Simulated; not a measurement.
# TeMoS: the cost of one run

Method: DFT PBE, scalar-relativistic, plane waves, PAW.

## Step 1: Starting point

Symmetry: Cmmm, No. 65, orthorhombic system. Conventional cell: a = 4.250 Å, b = 4.707 Å, c = 8.171 Å, α = 90.00°, β = 90.00°, γ = 90.00°. Te (site symmetry mmm) is surrounded by 4 S at 2.12 to 2.35 Å. Mo (site symmetry mmm) is surrounded by 4 Mo at 3.17 Å. S (site symmetry mmm) has 4 Te at 2.12 to 2.35 Å as nearest neighbours.

Structure file:

```xyz
3
Lattice="2.1248 -2.3535 0.0000 2.1248 2.3535 0.0000 0.0000 0.0000 8.1709" Properties=species:S:1:pos:R:3 pbc="T T T"
Te    2.1248    0.0000    0.0000
Mo    2.1248    0.0000    4.0855
S     0.0000    0.0000    0.0000
```

Recipe of the guess: random cell by space group and Wyckoff sites (Cmmm, No. 65). Lengths come from tabulated atomic sizes and are only a guess.

## Step 2: A first look at the guess

input.yaml reads:

```yaml
crystal:
  lattice:
    - [2.12475798, -2.35346763, 0.0]
    - [2.12475798, 2.35346763, 0.0]
    - [0.0, 0.0, 8.17093078]
  atoms:
    - { symbol: Te, position: [0.5, 0.5, 0.0] }
    - { symbol: Mo, position: [0.5, 0.5, 0.5], spin: 1.0 }
    - { symbol: S, position: [0.0, 0.0, 0.0] }
basis:
  ecutwfc: 420
kpoints:
  mp_grid: { grid: [6, 6, 2] }
hamiltonian:
  xc: pbe
scf:
  occupations: { method: gaussian, width: 0.1 }
  lower_state_search: "off"
output:
  forces: true
  stress: true
  eigenvalues: true
  populations: true
magnetization:
  spin_polarized: true
```

On the command line:

```bash
$ dft run input.yaml --threads 1 --pin off --max-ram 2560MiB --backend cpu --events-out ev --progress --plain --runs-dir out
```

Q: Estimate wall time and peak memory on 1 thread of Intel Xeon at 2.70GHz, shared host.

About 13 s, with a peak of 0.43 GiB.
